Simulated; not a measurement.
# Sr2B: a trial structure relaxed, part 2 of 2

Aim: relax Sr2B from this start, random cell with space group Pmc2_1 (No. 26), and see where it ends.

DFT PBE, scalar-relativistic, plane waves, PAW.

## 3. The relaxation

Input file input.yaml:

```yaml
crystal:
  lattice:
    - [7.0809827985, 0.0, 0.0]
    - [0.0, 4.1897424774, 0.0]
    - [0.0, 0.0, 7.2817553729]
  atoms:
    - { symbol: Sr, position: [0.75, 0.5, 0.6498223696] }
    - { symbol: Sr, position: [0.25, 0.5, 0.3501776304] }
    - { symbol: Sr, position: [0.75, 0.0, 0.1998262563] }
    - { symbol: Sr, position: [0.25, 0.0, 0.8001737437] }
    - { symbol: B, position: [0.0, 0.0, 0.5] }
    - { symbol: B, position: [0.5, 0.0, 0.5] }
basis:
  ecutwfc: 420
kpoints:
  mp_grid: { grid: [6, 10, 6] }
hamiltonian:
  xc: pbe
scf:
  occupations: { method: gaussian, width: 0.1 }
output:
  forces: true
  stress: true
  eigenvalues: true
relax:
  adjacent_minimum: "off"
  f_tol: 0.01
  max_steps: 80
  cell: { stress_tol: 0.05 }
```

Command:

```bash
$ dft run input.yaml --threads 1 --pin off --max-ram 2560MiB --backend cpu --events-out ev --progress --plain --runs-dir out
```

Output:

```text
Warning: RAYON_NUM_THREADS=1 ignored (pool sized by the plan → 1); use --threads N
Engine: dft, aarch64-unknown-linux-gnu
Pseudopotentials: kind: paw
Pseudopotential: Sr, paw, valence charge 10, recommended cutoff 420 eV (normal), Sr.paw
Pseudopotential: B, paw, valence charge 3, recommended cutoff 420 eV (normal), B.paw
Functional definition: PBE
  parameter kappa = 0.804
  parameter beta = 0.06672455060314922
  exchange = pbe_x(kappa = kappa, mu = beta*pi^2/3)
  correlation = pbe_c(beta = beta)
Crystal: 6 atoms, lattice volume = 216.031 Å³
Basis set: ecut = 420 eV, 4169 PW (Γ), exchange–correlation on 96×60×100 points (8 copies of the dense FFT grid, shifted against one another)
Bands: 29, of which v1, the nominal top of the filled ones, is band 23 counted from 1 (22 counted from 0)
Symmetry: 8 space group operations
Space group: Pmma (ITA 51), of the structure as read, at distance tolerance 6.0e-5 Å
k-points: 96 of 360
Non-local potential: Sr, projectors of the file, l = 0: 3, l = 1: 2, l = 2: 2
Non-local potential: B, projectors of the file, l = 0: 2, l = 1: 2, l = 2: 1
PAW form: soft (Blöchl's): semilocal exchange-correlation on the pseudo side does not see the compensation charge
PAW one-centre angular grid: Sr, 110 points (default); XC on 64 Gauss nodes
PAW one-centre angular grid: B, 110 points (default); XC on 64 Gauss nodes
Initial density: superposition of atomic densities (neutral atoms: chi_scale 0, normalization atom), corrected by the library's trained network
Initial wavefunctions: pseudopotential atomic-orbital guess
Functional: x = pbe(κ = 0.804, μ = 0.2195149727645171), c = pbe(β = 0.06672455060314922)
SCF iter   1: F=—  HF=-14485.257571 eV  |F-HF|=—  |Δ(HF+E_count)|=         —  Δρ=6.04e-3  dr2=6.23e-1  ethr=1.77e-3  ⟨swp⟩=10.8  Hψ=16291  notcnv=0
preconditioner: auto → Kerker (q_TF=auto, 2.108 Å⁻¹)  [metal: Δε(μ)=0.018 eV  Ē_g=3.158 eV  σ=0.100 eV  W_gap=0.10  n_scr=38 (ndim 8)  ℏωp=9.5 eV  f_vac=0.000  D(μ)=4.07/eV (n_scr^D=22)]
SCF iter   2: F=—  HF=-14485.204916 eV  |F-HF|=—  |Δ(HF+E_count)|=   5.27e-2  Δρ=2.90e-3  dr2=1.53e-1  ethr=1.35e-3  ⟨swp⟩=1.1  Hψ=3599  notcnv=0  defer=3
SCF iter   3: F=—  HF=-14485.189410 eV  |F-HF|=—  |Δ(HF+E_count)|=   1.55e-2  Δρ=8.83e-4  dr2=5.29e-3  ethr=3.32e-4  ⟨swp⟩=1.6  Hψ=2996  notcnv=0  defer=4
SCF iter   4: F=—  HF=-14485.189027 eV  |F-HF|=—  |Δ(HF+E_count)|=   3.82e-4  Δρ=2.94e-4  dr2=7.99e-4  ethr=1.15e-5  ⟨swp⟩=2.0  Hψ=3505  notcnv=0  defer=4
SCF iter   5: F=—  HF=-14485.189004 eV  |F-HF|=—  |Δ(HF+E_count)|=   2.38e-5  Δρ=7.87e-5  dr2=5.03e-5  ethr=1.74e-6  ⟨swp⟩=2.5  Hψ=4049  notcnv=0  defer=4
SCF iter   6: F=—  HF=-14485.188868 eV  |F-HF|=—  |Δ(HF+E_count)|=   1.35e-4  Δρ=2.39e-5  dr2=3.13e-6  ethr=1.09e-7  ⟨swp⟩=2.0  Hψ=3435  notcnv=0  defer=32
SCF iter   7: F=—  HF=-14485.188868 eV  |F-HF|=—  |Δ(HF+E_count)|=   1.29e-9  Δρ=6.49e-6  dr2=4.00e-7  ethr=6.81e-9  ⟨swp⟩=2.1  Hψ=3581  notcnv=0  defer=32
SCF iter   8: F=-14485.188868 eV  HF=-14485.188868 eV  |F-HF|=1.13e-8  |Δ(HF+E_count)|=   3.46e-8  Δρ=1.94e-6  dr2=2.52e-8  ethr=2.17e-10  ⟨swp⟩=9.4  Hψ=14500  notcnv=0
SCF 1 converged in 8 iterations: F = -14485.188868 eV  dr2 = 2.52e-8
relax step   1: F+E_penalty+E_count = -14485.18886819 eV  Δ(F+E_penalty+E_count) = +0.000e0 eV  max|allowed force component| = 6.856e-2 eV/Å  Δτ_max = 0.0000 Å  P = +0.166 GPa  Ω = 216.031 Å³  (8 SCF iters, dr2 threshold 1.00e-7 eV, accepted)
Crystal: 6 atoms, lattice volume = 216.353 Å³
Basis set: ecut = 420 eV, 4179 PW (Γ), exchange–correlation on 96×60×100 points (8 copies of the dense FFT grid, shifted against one another)
Initial density: handed on by an earlier stage of this run
Initial wavefunctions: those handed on with the density
iter 1 solved again at ethr=7.40e-4 eV; its pass at ethr=3.10e-3 eV (dr2=3.41e-1 eV) is discarded
SCF iter   1: F=—  HF=-14485.219438 eV  |F-HF|=—  |Δ(HF+E_count)|=         —  Δρ=4.59e-3  dr2=3.48e-1  ethr=7.40e-4  ⟨swp⟩=1.1  Hψ=15500  notcnv=0
preconditioner: auto → Kerker (q_TF=auto, 2.108 Å⁻¹)  [metal: Δε(μ)=0.005 eV  Ē_g=3.022 eV  σ=0.100 eV  W_gap=0.03  n_scr=38 (ndim 8)  ℏωp=9.4 eV  f_vac=0.000  D(μ)=8.72/eV (n_scr^D=70)]
SCF iter   2: F=—  HF=-14485.190423 eV  |F-HF|=—  |Δ(HF+E_count)|=   2.90e-2  Δρ=1.55e-3  dr2=4.43e-2  ethr=7.40e-4  ⟨swp⟩=1.0  Hψ=2789  notcnv=0
SCF iter   3: F=—  HF=-14485.184765 eV  |F-HF|=—  |Δ(HF+E_count)|=   5.66e-3  Δρ=3.93e-4  dr2=2.55e-3  ethr=9.64e-5  ⟨swp⟩=1.1  Hψ=2810  notcnv=0
SCF iter   4: F=—  HF=-14485.184464 eV  |F-HF|=—  |Δ(HF+E_count)|=   3.01e-4  Δρ=2.38e-4  dr2=3.63e-4  ethr=5.54e-6  ⟨swp⟩=2.2  Hψ=3647  notcnv=0
SCF iter   5: F=—  HF=-14485.184266 eV  |F-HF|=—  |Δ(HF+E_count)|=   1.98e-4  Δρ=3.90e-5  dr2=9.40e-6  ethr=7.90e-7  ⟨swp⟩=2.0  Hψ=3513  notcnv=0
SCF iter   6: F=—  HF=-14485.184265 eV  |F-HF|=—  |Δ(HF+E_count)|=   1.57e-6  Δρ=1.86e-5  dr2=2.51e-6  ethr=2.04e-8  ⟨swp⟩=2.2  Hψ=4896  notcnv=0
SCF iter   7: F=-14485.184264 eV  HF=-14485.184265 eV  |F-HF|=1.90e-7  |Δ(HF+E_count)|=   7.99e-8  Δρ=6.69e-6  dr2=2.98e-7  ethr=1.27e-9  ⟨swp⟩=6.3  Hψ=13781  notcnv=0
SCF 2 converged in 7 iterations: F = -14485.184264 eV  dr2 = 2.98e-7
relax step   2: F+E_penalty+E_count = -14485.18426432 eV  Δ(F+E_penalty+E_count) = +4.604e-3 eV  max|allowed force component| = 1.331e-1 eV/Å  Δτ_max = 0.0464 Å  P = -0.200 GPa  Ω = 216.353 Å³  energy of the carried Pulay correction = -3.505e-5 eV  (7 SCF iters, dr2 threshold 5.82e-7 eV, rejected (line search))
Crystal: 6 atoms, lattice volume = 216.798 Å³
Basis set: ecut = 420 eV, 4199 PW (Γ), exchange–correlation on 96×60×100 points (8 copies of the dense FFT grid, shifted against one another)
iter 1 solved again at ethr=3.41e-4 eV; its pass at ethr=3.10e-3 eV (dr2=1.57e-1 eV) is discarded
SCF iter   1: F=—  HF=-14485.207965 eV  |F-HF|=—  |Δ(HF+E_count)|=         —  Δρ=3.19e-3  dr2=1.58e-1  ethr=3.41e-4  ⟨swp⟩=1.3  Hψ=13986  notcnv=0
preconditioner: auto → Kerker (q_TF=auto, 2.107 Å⁻¹)  [metal: Δε(μ)=0.006 eV  Ē_g=3.104 eV  σ=0.100 eV  W_gap=0.03  n_scr=38 (ndim 8)  ℏωp=9.4 eV  f_vac=0.000  D(μ)=5.59/eV (n_scr^D=38)]
SCF iter   2: F=—  HF=-14485.195066 eV  |F-HF|=—  |Δ(HF+E_count)|=   1.29e-2  Δρ=1.29e-3  dr2=2.92e-2  ethr=3.41e-4  ⟨swp⟩=1.0  Hψ=2785  notcnv=0
SCF iter   3: F=—  HF=-14485.192132 eV  |F-HF|=—  |Δ(HF+E_count)|=   2.93e-3  Δρ=3.24e-4  dr2=7.16e-4  ethr=6.34e-5  ⟨swp⟩=1.4  Hψ=2840  notcnv=0
SCF iter   4: F=—  HF=-14485.192171 eV  |F-HF|=—  |Δ(HF+E_count)|=   3.88e-5  Δρ=1.11e-4  dr2=4.36e-5  ethr=1.56e-6  ⟨swp⟩=2.9  Hψ=5676  notcnv=0
SCF iter   5: F=—  HF=-14485.192134 eV  |F-HF|=—  |Δ(HF+E_count)|=   3.76e-5  Δρ=4.03e-5  dr2=4.91e-6  ethr=9.48e-8  ⟨swp⟩=3.0  Hψ=5138  notcnv=0
SCF iter   6: F=—  HF=-14485.192135 eV  |F-HF|=—  |Δ(HF+E_count)|=   1.47e-6  Δρ=1.27e-5  dr2=4.93e-7  ethr=1.07e-8  ⟨swp⟩=2.7  Hψ=4523  notcnv=0
SCF iter   7: F=—  HF=-14485.192031 eV  |F-HF|=—  |Δ(HF+E_count)|=   1.04e-4  Δρ=2.78e-6  dr2=3.61e-8  ethr=1.07e-9  ⟨swp⟩=2.2  Hψ=4689  notcnv=0
SCF iter   8: F=—  HF=-14485.192031 eV  |F-HF|=—  |Δ(HF+E_count)|=   5.45e-9  Δρ=7.85e-7  dr2=3.19e-9  ethr=7.85e-11  ⟨swp⟩=2.2  Hψ=3608  notcnv=0
SCF iter   9: F=—  HF=-14485.192031 eV  |F-HF|=—  |Δ(HF+E_count)|=  1.67e-10  Δρ=2.09e-7  dr2=1.87e-10  ethr=6.93e-12  ⟨swp⟩=2.7  Hψ=4395  notcnv=0
SCF iter  10: F=-14485.192031 eV  HF=-14485.192031 eV  |F-HF|=5.46e-12  |Δ(HF+E_count)|=  3.09e-11  Δρ=5.30e-8  dr2=8.75e-12  ethr=1.00e-12  ⟨swp⟩=6.2  Hψ=12672  notcnv=0
SCF 3 converged in 10 iterations: F = -14485.192031 eV  dr2 = 8.75e-12
relax step   3: F+E_penalty+E_count = -14485.19203087 eV  Δ(F+E_penalty+E_count) = -3.163e-3 eV  max|allowed force component| = 8.336e-3 eV/Å  Δτ_max = 0.0057 Å  P = +0.032 GPa  Ω = 216.798 Å³  energy of the carried Pulay correction = -8.344e-5 eV  (10 SCF iters, accepted)
Crystal: 6 atoms, lattice volume = 216.901 Å³
Basis set: ecut = 420 eV, 4207 PW (Γ), exchange–correlation on 96×60×100 points (8 copies of the dense FFT grid, shifted against one another)
iter 1 solved again at ethr=3.52e-6 eV; its pass at ethr=3.10e-3 eV (dr2=1.62e-3 eV) is discarded
SCF iter   1: F=—  HF=-14485.193281 eV  |F-HF|=—  |Δ(HF+E_count)|=         —  Δρ=3.13e-4  dr2=9.04e-4  ethr=3.52e-6  ⟨swp⟩=3.1  Hψ=17470  notcnv=0
preconditioner: auto → Kerker (q_TF=auto, 2.107 Å⁻¹)  [metal: Δε(μ)=0.003 eV  Ē_g=3.054 eV  σ=0.100 eV  W_gap=0.02  n_scr=38 (ndim 8)  ℏωp=9.4 eV  f_vac=0.000  D(μ)=7.32/eV (n_scr^D=58)]
SCF iter   2: F=—  HF=-14485.193224 eV  |F-HF|=—  |Δ(HF+E_count)|=   5.68e-5  Δρ=1.60e-4  dr2=1.91e-4  ethr=1.97e-6  ⟨swp⟩=1.0  Hψ=2784  notcnv=0
SCF iter   3: F=—  HF=-14485.193209 eV  |F-HF|=—  |Δ(HF+E_count)|=   1.60e-5  Δρ=3.80e-5  dr2=1.57e-5  ethr=4.16e-7  ⟨swp⟩=1.0  Hψ=2785  notcnv=0
SCF iter   4: F=—  HF=-14485.193079 eV  |F-HF|=—  |Δ(HF+E_count)|=   1.30e-4  Δρ=1.47e-5  dr2=1.18e-6  ethr=3.40e-8  ⟨swp⟩=1.9  Hψ=3036  notcnv=0
iter 5 did not close the SCF: its close was put off for the readings that it lacked (scf_convergence_deferred on its scf_iter line)
SCF iter   5: F=-14485.193079 eV  HF=-14485.193079 eV  |F-HF|=1.86e-8  |Δ(HF+E_count)|=   1.48e-7  Δρ=3.65e-6  dr2=4.81e-8  ethr=2.57e-9  ⟨swp⟩=2.0  Hψ=3484  notcnv=0
SCF iter   6: F=-14485.193079 eV  HF=-14485.193079 eV  |F-HF|=2.16e-9  |Δ(HF+E_count)|=   1.03e-9  Δρ=1.07e-6  dr2=5.17e-9  ethr=1.05e-10  ⟨swp⟩=4.1  Hψ=13025  notcnv=0
SCF 4 converged in 6 iterations: F = -14485.193079 eV  dr2 = 5.17e-9
relax step   4: F+E_penalty+E_count = -14485.19307868 eV  Δ(F+E_penalty+E_count) = -1.048e-3 eV  max|allowed force component| = 7.932e-4 eV/Å  Δτ_max = 0.0047 Å  P = +0.041 GPa  Ω = 216.901 Å³  energy of the carried Pulay correction = -9.462e-5 eV  (6 SCF iters, dr2 threshold 1.06e-7 eV, accepted)
Crystal: 6 atoms, lattice volume = 217.840 Å³
Basis set: ecut = 420 eV, 4227 PW (Γ), exchange–correlation on 96×60×100 points (8 copies of the dense FFT grid, shifted against one another)
iter 1 solved again at ethr=4.95e-6 eV; its pass at ethr=3.10e-3 eV (dr2=2.28e-3 eV) is discarded
SCF iter   1: F=—  HF=-14485.193799 eV  |F-HF|=—  |Δ(HF+E_count)|=         —  Δρ=4.06e-4  dr2=1.13e-3  ethr=4.95e-6  ⟨swp⟩=3.0  Hψ=17399  notcnv=0
preconditioner: auto → Kerker (q_TF=auto, 2.105 Å⁻¹)  [metal: Δε(μ)=0.005 eV  Ē_g=3.052 eV  σ=0.100 eV  W_gap=0.03  n_scr=38 (ndim 8)  ℏωp=9.4 eV  f_vac=0.000  D(μ)=7.54/eV (n_scr^D=66)]
SCF iter   2: F=—  HF=-14485.193742 eV  |F-HF|=—  |Δ(HF+E_count)|=   5.70e-5  Δρ=2.16e-4  dr2=2.65e-4  ethr=2.46e-6  ⟨swp⟩=1.0  Hψ=2784  notcnv=0
SCF iter   3: F=—  HF=-14485.193745 eV  |F-HF|=—  |Δ(HF+E_count)|=   2.50e-6  Δρ=5.06e-5  dr2=2.58e-5  ethr=5.76e-7  ⟨swp⟩=1.0  Hψ=2785  notcnv=0
SCF iter   4: F=—  HF=-14485.193614 eV  |F-HF|=—  |Δ(HF+E_count)|=   1.30e-4  Δρ=1.71e-5  dr2=1.65e-6  ethr=5.60e-8  ⟨swp⟩=1.8  Hψ=2930  notcnv=0
SCF iter   5: F=—  HF=-14485.193614 eV  |F-HF|=—  |Δ(HF+E_count)|=   1.94e-7  Δρ=4.57e-6  dr2=8.98e-8  ethr=3.60e-9  ⟨swp⟩=2.0  Hψ=3484  notcnv=0
SCF iter   6: F=-14485.193614 eV  HF=-14485.193614 eV  |F-HF|=8.49e-10  |Δ(HF+E_count)|=   8.65e-9  Δρ=1.28e-6  dr2=7.51e-9  ethr=9.49e-11  ⟨swp⟩=6.9  Hψ=13022  notcnv=0
SCF 5 converged in 6 iterations: F = -14485.193614 eV  dr2 = 7.51e-9
relax step   5: F+E_penalty+E_count = -14485.19361425 eV  Δ(F+E_penalty+E_count) = -5.356e-4 eV  max|allowed force component| = 2.029e-3 eV/Å  Δτ_max = 0.0104 Å  P = -0.001 GPa  Ω = 217.840 Å³  energy of the carried Pulay correction = -1.964e-4 eV  (6 SCF iters, dr2 threshold 4.37e-8 eV, accepted)
Initial wavefunctions: pseudopotential atomic-orbital guess (no wavefunctions were taken with the density)
iter 1 solved again at ethr=7.49e-7 eV; its pass at ethr=3.10e-3 eV (dr2=3.45e-4 eV) is discarded
SCF iter   1: F=—  HF=-14485.193887 eV  |F-HF|=—  |Δ(HF+E_count)|=         —  Δρ=1.36e-5  dr2=6.23e-8  ethr=7.49e-7  ⟨swp⟩=3.4  Hψ=24375  notcnv=0
eigensolver tolerance schedule: the retry pair's looser diagonalisation over-reported the residual by 5532.55 of it (diagonalisation noise at an unbounded share of the residual, at the tolerance the schedule requests for it); recorded, not acted on — ethr = c·dr2/N_el stays at c = 1.0e-1
preconditioner: auto → Kerker (q_TF=auto, 2.105 Å⁻¹)  [metal: Δε(μ)=0.004 eV  Ē_g=3.055 eV  σ=0.100 eV  W_gap=0.02  n_scr=38 (ndim 8)  ℏωp=9.4 eV  f_vac=0.000  D(μ)=7.44/eV (n_scr^D=66)]
SCF iter   2: F=—  HF=-14485.193865 eV  |F-HF|=—  |Δ(HF+E_count)|=   2.23e-5  Δρ=7.30e-6  dr2=1.74e-8  ethr=1.35e-10  ⟨swp⟩=3.7  Hψ=7375  notcnv=0
SCF iter   3: F=—  HF=-14485.193865 eV  |F-HF|=—  |Δ(HF+E_count)|=   2.45e-7  Δρ=2.13e-6  dr2=2.99e-9  ethr=3.79e-11  ⟨swp⟩=2.1  Hψ=4327  notcnv=0
SCF iter   4: F=—  HF=-14485.193865 eV  |F-HF|=—  |Δ(HF+E_count)|=   2.04e-8  Δρ=3.27e-7  dr2=5.87e-10  ethr=6.51e-12  ⟨swp⟩=2.0  Hψ=3506  notcnv=0
SCF iter   5: F=—  HF=-14485.193865 eV  |F-HF|=—  |Δ(HF+E_count)|=  4.00e-11  Δρ=1.62e-7  dr2=1.37e-10  ethr=1.28e-12  ⟨swp⟩=1.0  Hψ=2784  notcnv=0
SCF iter   6: F=-14485.193865 eV  HF=-14485.193865 eV  |F-HF|=1.82e-12  |Δ(HF+E_count)|=  9.09e-12  Δρ=3.22e-8  dr2=4.76e-12  ethr=1.00e-12  ⟨swp⟩=6.8  Hψ=13219  notcnv=0
SCF 6 converged in 6 iterations: F = -14485.193865 eV  dr2 = 4.76e-12
relax step   6: F+E_penalty+E_count = -14485.19386548 eV  Δ(F+E_penalty+E_count) = -2.512e-4 eV  max|allowed force component| = 2.065e-3 eV/Å  Δτ_max = 0.0000 Å  P = +0.000 GPa  Ω = 217.840 Å³  stress off target by 2.19e-2 GPa  SCF on the basis re-selected at this cell (its energy is not comparable with the rows above)  (6 SCF iters)
basis re-selected at this cell: Δ(F+E_penalty+E_count) = -2.512e-4 eV, ΔP = +0.001 GPa vs the last step (what re-selecting the basis moved, of the pressure what is left beyond the Pulay correction that the steps carried, after the strain that the cell walked since its last selection, with what the two solves' SCF thresholds leave and, on support functions, any second-order correction that the steps lacked; it is no measure of the basis error at this ecutwfc). This SCF's stress stands 2.19e-2 GPa from its target on what of the cell is left free (relax.cell.stress_tol is 5.00e-2 GPa) and its largest allowed force component is 2.07e-3 eV/Å (relax.f_tol is 1.00e-2 eV/Å): within both
SCF converged after 6 iterations
Free energy (F): -14485.193865 eV
Harris-Foulkes:  -14485.193865 eV  (|F-HF|=1.82e-12)
Internal energy: -14485.156663 eV  (E = F + TS)
E sigma→0 (E₀):  -14485.175264 eV
Entropy (-TS):   -0.037203 eV (-6.200 meV/atom)
Fermi energy:    5.364624 eV
--- Per-component energies (eV) ---
  E_band       = -488.633970
  E_kinetic    = 1054.415259
  E_local      = -3201.582984  (includes V_loc(G=0)·N_el)
  E_nonlocal   = 837.567290
  E_hartree    = 849.991181
  E_xc         = -747.698203
  E_vxc        = -711.406430  (∫ρ·V_xc dr)
  E_paw        = -10935.512677  (= ΣΔE_a)
  E_vpaw       = -167.609490  (= ΣTr[D̂ρ^β])
  E_aug_tail   = -0.000008  (compensation charges beyond the density's cutoff)
  E_ewald      = -2342.336521
  E_smearing   = -0.037203  (= −TS)
  E_closure    = 0.000000  (closes the sum)
  Σ components = -14485.193865   (vs F -14485.193865, Δ=0.00e0)
--- Forces (eV/Å), atoms counted from 1 ---
  atom   1  Sr    -0.00000000     0.00000000     0.00105114
  atom   2  Sr     0.00000000    -0.00000000    -0.00105114
  atom   3  Sr    -0.00000000     0.00000000     0.00206539
  atom   4  Sr     0.00000000    -0.00000000    -0.00206539
  atom   5  B      0.00000000     0.00000000     0.00000000
  atom   6  B      0.00000000    -0.00000000     0.00000000
  max |Σ_I F_I| component: 1.58e-30 eV/Å
--- Stress (GPa, compression-positive) ---
       -0.021890       0.000000      -0.000000
        0.000000       0.013605       0.000000
       -0.000000       0.000000       0.008384
  P = ⅓ Tr σ = 0.0000 GPa (0.000 kbar)
--- Band table (eV; the first three rows and the last of 96) ---
  k-point 0: bands = ["-30.5298", "-30.5279", "-29.7531", "-29.7463", "-12.5874", "-12.5809", "-12.5655", "-12.5465", "-12.5375", "-12.5056", "-11.9080", "-11.8763", "-11.8152", "-11.7119", "-11.6764", "-11.6576", "-0.7475", "0.6164", "3.3081", "3.5678", "3.7629", "5.1926", "5.7325", "5.7482", "5.9540", "6.0705", "6.1516", "7.1261", "7.4797"]
  k-point 1: bands = ["-30.5297", "-30.5279", "-29.7532", "-29.7463", "-12.5869", "-12.5812", "-12.5612", "-12.5442", "-12.5365", "-12.5079", "-11.9113", "-11.8797", "-11.8153", "-11.7118", "-11.6766", "-11.6576", "-0.7240", "0.6161", "3.1052", "3.4220", "4.2443", "5.1932", "5.7387", "5.7697", "5.9255", "5.9640", "6.2622", "6.8045", "7.4920"]
  k-point 2: bands = ["-30.5296", "-30.5280", "-29.7532", "-29.7463", "-12.5856", "-12.5822", "-12.5514", "-12.5383", "-12.5354", "-12.5138", "-11.9178", "-11.8865", "-11.8157", "-11.7116", "-11.6770", "-11.6577", "-0.6750", "0.6154", "2.7628", "3.5420", "4.8431", "5.1933", "5.6903", "5.7513", "5.8173", "5.9843", "6.2113", "6.4311", "7.5241"]
  k-point 95: bands = ["-30.5219", "-30.5219", "-29.7426", "-29.7426", "-12.7289", "-12.7289", "-12.5415", "-12.5415", "-12.4925", "-12.4925", "-11.8950", "-11.8950", "-11.8164", "-11.8164", "-11.7397", "-11.7397", "0.2905", "0.2905", "3.9512", "3.9512", "4.8345", "4.8345", "5.2855", "5.2855", "5.7652", "5.7652", "6.7013", "6.7013", "6.7899"]
--- Relaxed structure (5 steps of the walk, 4 accepted, 1 SCFs on fresh bases) ---
  F+E_penalty+E_count = -14485.19386548 eV   max|allowed force component| = 2.065e-3 eV/Å   (the final SCF, on the basis selected at the relaxed cell)
  cell:  # Å, volume = 217.8403 Å³
    - [7.058198374919191, -5.9092538901809835e-33, 4.0910445803552845e-33]
    - [-3.227484657754656e-33, 4.167955458944601, -2.2189087444154865e-33]
    - [4.207041127128014e-33, -3.856454366534012e-33, 7.404936555039031]
  atoms:
    - { symbol: Sr, position: [0.75, 0.5, 0.6506870489095536] }
    - { symbol: Sr, position: [0.25, 0.5, 0.34931295109044647] }
    - { symbol: Sr, position: [0.75, -3.7529098713285823e-34, 0.20123151949157178] }
    - { symbol: Sr, position: [0.25, 3.6073154332271615e-34, 0.7987684805084281] }
    - { symbol: B, position: [2.833190084614058e-37, 3.1348442736122785e-36, 0.5] }
    - { symbol: B, position: [0.5, 1.6467284597185284e-35, 0.5] }
```

It took 3.2 min on 1 thread of Arm Neoverse V1, shared host; peak memory 0.71 GiB.

Relaxation path:

```
step  E - E(step 1) (eV/cell)  largest force component (eV/Å)  pressure (GPa)  volume (Å³)
   1                   0.0000                          0.0686            0.17       216.03
   2                   0.0046                          0.1331           -0.20       216.35
   3                  -0.0032                          0.0083            0.03       216.80
   4                  -0.0042                          0.0008            0.04       216.90
   5                  -0.0047                          0.0020            0.00       217.84
   6                  -0.0050                          0.0021            0.00       217.84
```

Step 1 is the start. Step 6 repeats the geometry before it on a plane-wave basis chosen anew for that cell, so its energy need not be comparable with the rows above. Step 2 was tried and not accepted.

|  | before | after | change |
| --- | --- | --- | --- |
| a (Å) | 7.081 | 7.058 | -0.3 % |
| b (Å) | 4.190 | 4.168 | -0.5 % |
| c (Å) | 7.282 | 7.405 | +1.7 % |
| volume (Å³/atom) | 36.01 | 36.31 | +0.8 % |
| shortest distance (Å) | 2.813 | 2.830 | +0.6 % |
| space group (0.01 Å) | Pmma | Pmma | same |

The run keeps the 8 symmetry operations of the start, so it could not have lowered the symmetry.

## 4. Results

This closing draws on all 2 parts. Changes of volume or cell count from the first structure of part 1.

Formation energies count from the elements, computed with the same settings in runs not shown here.

| quantity | value |
| --- | --- |
| cell | a = 7.058 Å, b = 4.168 Å, c = 7.405 Å, α = 90.00°, β = 90.00°, γ = 90.00° |
| space group | Pmma (No. 51) |
| volume | 36.31 Å³/atom |
| gap on the mesh | none (metal) |
| formation energy from the elements | +0.590 eV/atom |

The structure ended in another space group than at the start: Pmc2_1 to Pmma. The formation energy of +0.59 eV/atom is positive, so the elements lie lower than this structure; another structure of the compound can lie lower.
